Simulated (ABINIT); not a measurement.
**Si2C: single point with PW91**

Si2C:

```
CELL_PARAMETERS angstrom
2.63407 -0.00691 -0.02465
-0.00691 2.66534 0.04800
-0.05110 0.09950 5.61400
ATOMIC_POSITIONS crystal
Si 0.50000 0.50000 0.28432
Si 0.50000 0.50000 0.71568
C 0.00000 0.00000 0.00000
```

The cell was built by a generator and needn't be a form met in nature.

The cell isn't the ideal one: cell strained at random.

- Program: ABINIT 10.8.3 (patched build)
- Task: single point
- Functional: PW91
- Potentials or basis: unnamed-code PAW PBE default generated set, frozen core
- Cutoff: 419 eV
- k mesh: 8 × 8 × 4
- Occupations: fermi-dirac, width 0.05 eV
- Spin: no spin polarisation
- Fine-grid cutoff: 838.111 eV

```json
{
  "Pressure": "-8.8 GPa",
  "Largest force": "1.625 eV/Å",
  "Band gap on the k mesh": "none (metal or under the smearing width)"
}
```

Forces on the atoms (eV/Å):
```
Si  -0.060  0.106 -1.621
Si   0.060 -0.106  1.621
C    0.000  0.000  0.000
```

Stress tensor (GPa, compression positive):
```
 -7.04  -0.04  -1.67
 -0.04  -5.42   3.25
 -1.67   3.25 -13.99
```

Levels at points of the mesh, in eV from the Fermi level:
| k point | band 4 | band 5 | band 6 | band 7 | band 8 | band 9 |
| --- | --- | --- | --- | --- | --- | --- |
| (0.00, 0.00, 0.00) | 0.72 | 0.96 | 1.08 | 1.94 | 6.46 | 6.75 |
| (0.50, 0.00, 0.00) | -5.21 | -4.95 | -3.78 | 2.28 | 3.86 | 5.72 |
| (0.00, 0.50, 0.00) | -5.24 | -5.19 | -3.74 | 2.43 | 3.84 | 5.76 |
| (0.50, 0.50, 0.00) | -4.46 | -1.61 | -0.82 | -0.65 | -0.33 | -0.14 |
| (0.00, 0.00, 0.50) | -4.85 | 0.82 | 1.09 | 5.18 | 6.17 | 6.25 |
| (0.50, 0.00, 0.50) | -6.76 | -0.38 | -0.11 | 0.27 | 0.27 | 2.29 |
| (0.00, 0.50, 0.50) | -6.79 | -0.57 | -0.36 | 0.36 | 0.36 | 2.43 |
| (0.50, 0.50, 0.50) | -3.92 | -2.78 | -2.63 | -2.30 | -1.90 | 2.77 |

Wall time 71 s on 1 thread of Arm Neoverse V1, on a shared host, peak memory 0.23 GiB.

Caveat: this build's PW91 may differ from other programs'; the PAW data sets were made with another functional, which shifts forces and pressure a little; the atomic spheres overlap.
